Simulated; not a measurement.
# interstitial Li in Si: molecular dynamics, part 3 of 3

Purpose: to see whether the interstitial stays in its void or moves on. The start is relaxed first. Runs: 170 steps of 1 fs under a Langevin thermostat at 600 K; 120 steps of 1.5 fs at constant energy, with velocities drawn for 840 K. The host cell (diamond) has 16 atoms; the extra atom is the last.

DFT PBE, plane waves, PAW, scalar-relativistic, collinear spin.

## 11. Snapshots as a file

Extended XYZ, with forces in eV/Å:

```xyz
17
Lattice="0.000 5.430 5.430 5.430 0.000 5.430 5.430 5.430 0.000" Properties=species:S:1:pos:R:3:forces:R:3 pbc="T T T" time_fs=30.0 T=469 dE=0.7680
Si   -0.110    0.165    0.048   -0.243   -0.554   -1.062
Si    1.515    1.347    1.078    0.476    0.526    0.258
Si    2.704    2.948   -0.129    1.085    0.218    0.577
Si    3.937    4.343    1.462   -1.167    0.518   -0.369
Si    2.788    0.121    2.572    1.227    0.474    0.163
Si    4.203    1.661    3.963   -1.163   -0.781    0.659
Si    5.458    3.190    2.825   -0.121    0.748   -0.151
Si    6.896    4.494    4.126   -0.671    0.163    0.327
Si    0.383    2.669    2.569   -1.460    1.214    0.551
Si    1.335    4.272    4.059   -0.295    0.918   -0.803
Si    2.378    6.010    2.518    2.403   -1.247    1.133
Si    4.122    7.078    3.943   -0.713    0.135   -0.861
Si    2.884    3.148    5.276    0.507   -0.521   -0.212
Si    4.321    4.233    6.696   -0.544   -1.083   -0.427
Si    5.486    5.964    5.436    0.232   -0.616   -0.827
Si    6.724    7.619    6.642    0.065   -0.974   -0.381
Li    5.474    5.632    7.762    0.383    0.861    1.425
17
Lattice="0.000 5.430 5.430 5.430 0.000 5.430 5.430 5.430 0.000" Properties=species:S:1:pos:R:3:forces:R:3 pbc="T T T" time_fs=60.0 T=602 dE=0.4931
Si   -0.177   -0.045   -0.054    0.753    0.839    0.779
Si    1.583    1.303    1.069   -1.236    0.261    0.808
Si    2.691    3.042   -0.016   -0.702   -0.612   -1.208
Si    3.727    4.357    1.489    1.962   -0.562   -0.765
Si    2.969    0.168    2.599   -0.370   -0.223    0.077
Si    4.099    1.622    4.165    0.358    0.059   -1.222
Si    5.381    3.308    2.755    0.146   -1.562    0.048
Si    6.827    4.544    4.095    0.575   -0.007   -0.258
Si    0.218    2.813    2.560    0.550   -0.713   -0.567
Si    1.398    4.302    3.962    0.299   -0.172   -0.105
Si    2.688    5.894    2.651   -2.093    0.703    0.011
Si    4.013    7.198    3.887    1.088    0.625    1.291
Si    2.931    3.155    5.240   -1.436   -0.110    0.803
Si    4.423    4.193    6.572   -0.292    1.177    0.897
Si    5.423    5.928    5.344    0.350    0.335   -0.132
Si    6.822    7.414    6.633   -0.270   -0.089    0.547
Li    5.498    5.897    8.296    0.318    0.051   -1.006
17
Lattice="0.000 5.430 5.430 5.430 0.000 5.430 5.430 5.430 0.000" Properties=species:S:1:pos:R:3:forces:R:3 pbc="T T T" time_fs=90.0 T=710 dE=0.2704
Si   -0.033   -0.029   -0.032   -0.122    0.902   -0.813
Si    1.377    1.337    1.244    1.445   -0.137   -0.465
Si    2.531    3.017   -0.112   -0.235    0.070    1.141
Si    3.888    4.322    1.341   -0.225   -0.149    0.517
Si    3.057    0.171    2.633   -1.626    0.674   -0.210
Si    4.053    1.615    4.124    0.394    0.253    0.703
Si    5.365    3.073    2.725    0.266    0.780    0.001
Si    6.865    4.559    3.970   -0.503   -0.765   -0.509
Si    0.163    2.835    2.452   -0.227    0.875    0.644
Si    1.441    4.295    3.837   -0.380   -0.755    0.965
Si    2.721    5.890    2.791    1.248   -0.020   -0.886
Si    4.105    7.395    4.039   -0.211   -0.800   -0.728
Si    2.719    3.094    5.393    1.046    0.355   -0.187
Si    4.393    4.404    6.627   -0.717   -0.811   -0.775
Si    5.466    5.960    5.237    0.525   -0.291    0.511
Si    6.846    7.193    6.717    0.426    1.091   -0.818
Li    5.741    6.165    8.159   -1.103   -1.272    0.909
17
Lattice="0.000 5.430 5.430 5.430 0.000 5.430 5.430 5.430 0.000" Properties=species:S:1:pos:R:3:forces:R:3 pbc="T T T" time_fs=120.0 T=679 dE=0.3346
Si    0.080    0.183   -0.124   -0.414   -1.015    0.841
Si    1.421    1.406    1.320   -1.522    1.190   -0.881
Si    2.360    2.985   -0.021    2.337    0.918   -0.389
Si    4.076    4.265    1.282   -0.848    0.534   -0.380
Si    2.806    0.319    2.615    1.400   -0.688    1.126
Si    4.075    1.696    4.213   -0.125   -0.038   -0.687
Si    5.418    2.944    2.669   -0.887   -0.226   -0.355
Si    6.789    4.353    3.767    0.014    0.653    1.558
Si    0.079    2.999    2.477   -0.434   -0.411   -0.015
Si    1.465    4.153    3.945    0.662    1.600   -0.331
Si    2.919    5.874    2.717   -0.239   -1.019    0.018
Si    4.148    7.412    4.083   -0.702   -0.708    0.086
Si    2.730    3.126    5.504    0.006   -0.935   -0.632
Si    4.165    4.490    6.515    0.957    0.589    0.496
Si    5.620    5.934    5.234   -0.558   -0.550   -0.541
Si    6.889    7.147    6.759    0.182   -0.576    0.576
Li    5.406    5.529    8.280    0.169    0.682   -0.491
17
Lattice="0.000 5.430 5.430 5.430 0.000 5.430 5.430 5.430 0.000" Properties=species:S:1:pos:R:3:forces:R:3 pbc="T T T" time_fs=150.0 T=752 dE=0.1817
Si    0.077    0.192   -0.087    0.613    0.696   -0.241
Si    1.264    1.704    1.257    0.929   -0.163    0.769
Si    2.695    3.126   -0.011   -1.851   -1.338   -1.027
Si    4.101    4.323    1.166    1.226    0.129    0.719
Si    2.742    0.385    2.759   -1.098   -0.282   -1.171
Si    4.094    1.717    4.149   -0.170   -0.558    0.083
Si    5.304    2.843    2.534    1.018    0.594    0.293
Si    6.702    4.262    3.910    0.986   -0.096   -0.793
Si   -0.114    3.095    2.543    0.508    0.293    0.272
Si    1.603    4.374    3.968   -0.924   -1.141    0.116
Si    3.055    5.638    2.679   -0.941    0.942    0.533
Si    4.045    7.227    4.083    1.127   -0.213   -0.419
Si    2.777    2.994    5.484   -0.370    0.728    0.127
Si    4.111    4.629    6.484   -0.666   -0.886    0.663
Si    5.645    5.801    5.176   -0.608    1.062    1.015
Si    6.981    6.976    6.867   -0.342   -0.065   -0.895
Li    5.232    5.543    8.258    0.562    0.299   -0.044
17
Lattice="0.000 5.430 5.430 5.430 0.000 5.430 5.430 5.430 0.000" Properties=species:S:1:pos:R:3:forces:R:3 pbc="T T T" time_fs=180.0 T=968 dE=-0.2644
Si    0.219    0.376   -0.077   -0.512    0.426    0.227
Si    1.282    1.948    1.334    0.438   -0.531   -0.340
Si    2.778    3.021   -0.183    0.347    0.088    0.975
Si    4.284    4.369    1.167   -0.688   -0.377   -0.552
Si    2.506    0.384    2.659    0.605    0.591   -0.062
Si    4.027    1.612    4.076   -0.145    0.224   -0.287
Si    5.410    2.864    2.497    0.807    0.040    0.955
Si    6.797    4.254    3.925   -1.019    0.244   -0.126
Si   -0.174    3.225    2.677    0.478   -0.192   -0.155
Si    1.487    4.336    4.023   -0.046   -0.513    0.302
Si    2.982    5.577    2.712   -0.251   -0.448   -0.513
Si    4.167    7.035    3.998   -0.194    1.132    0.098
Si    2.730    2.971    5.468    0.339    0.132   -0.269
Si    3.942    4.599    6.652    0.018   -0.318    0.020
Si    5.541    5.806    5.332    0.038   -1.652   -0.322
Si    7.020    6.826    6.734    0.354    1.752   -0.257
Li    5.574    5.861    8.133   -0.569   -0.599    0.307
```

On run 2: The temperature starts at 840 K and averages 729 K in the second half, where it ranges from 592 to 968 K. The total energy strays from its start by at most 0.12 meV/atom, 0.1 % of the mean kinetic energy, which is good for a step of 1.5 fs. The farthest move is 0.81 Å against a mean nearest distance of 2.3 Å: a large displacement, and the run is too short to tell whether atoms leave their places. The interstitial Li17 strays up to 0.75 Å from where this run began and ends 0.15 Å from it (the host's drift taken out), so it has kept its site.

## 12. What came out

What follows sums up all 3 parts.

| quantity | value |
| --- | --- |
| relaxation of the start | 7 moves, 0.929 eV lower |
| run 1: length | 170 steps of 1 fs |
| run 1: temperature, first and last step | 565 and 524 K |
| run 1: temperature, second half | mean 641 K, from 431 to 879 K |
| run 1: potential energy, second half | +84 meV/atom from this run's first step |
| run 1: mean square displacement, second half | Li 0.072, Si 0.043 Å² |
| run 2: length | 120 steps of 1.5 fs |
| run 2: temperature, first and last step | 840 and 968 K |
| run 2: temperature, second half | mean 729 K, from 592 to 968 K |
| run 2: potential energy, second half | +14 meV/atom from this run's first step |
| run 2: largest change of the total energy | 0.12 meV/atom |
| run 2: mean square displacement, second half | Li 0.222, Si 0.136 Å² |

Mean temperatures of the second halves: 641 K, 729 K. In the last run: the interstitial Li17 strays up to 0.75 Å from where this run began and ends 0.15 Å from it (the host's drift taken out), so it has kept its site. A run of 180 fs with 17 atoms shows the motion but fixes no equilibrium value. The settings are cheap ones for dynamics (low accuracy level or one k-point).

Wall time of the runs with 17 atoms in the input: PBE relaxation, 2.1 min; PBE dynamics run (2 runs), 14 to 26 min each. They ran on one thread of Arm Neoverse V2. Launch command: `dft run input.yaml --threads 1 --pin off --max-ram 3072MiB --backend cpu --events-out ev --progress --plain --runs-dir out`. This isn't a like-for-like benchmark. The machines were shared with other jobs. The program was a development build.
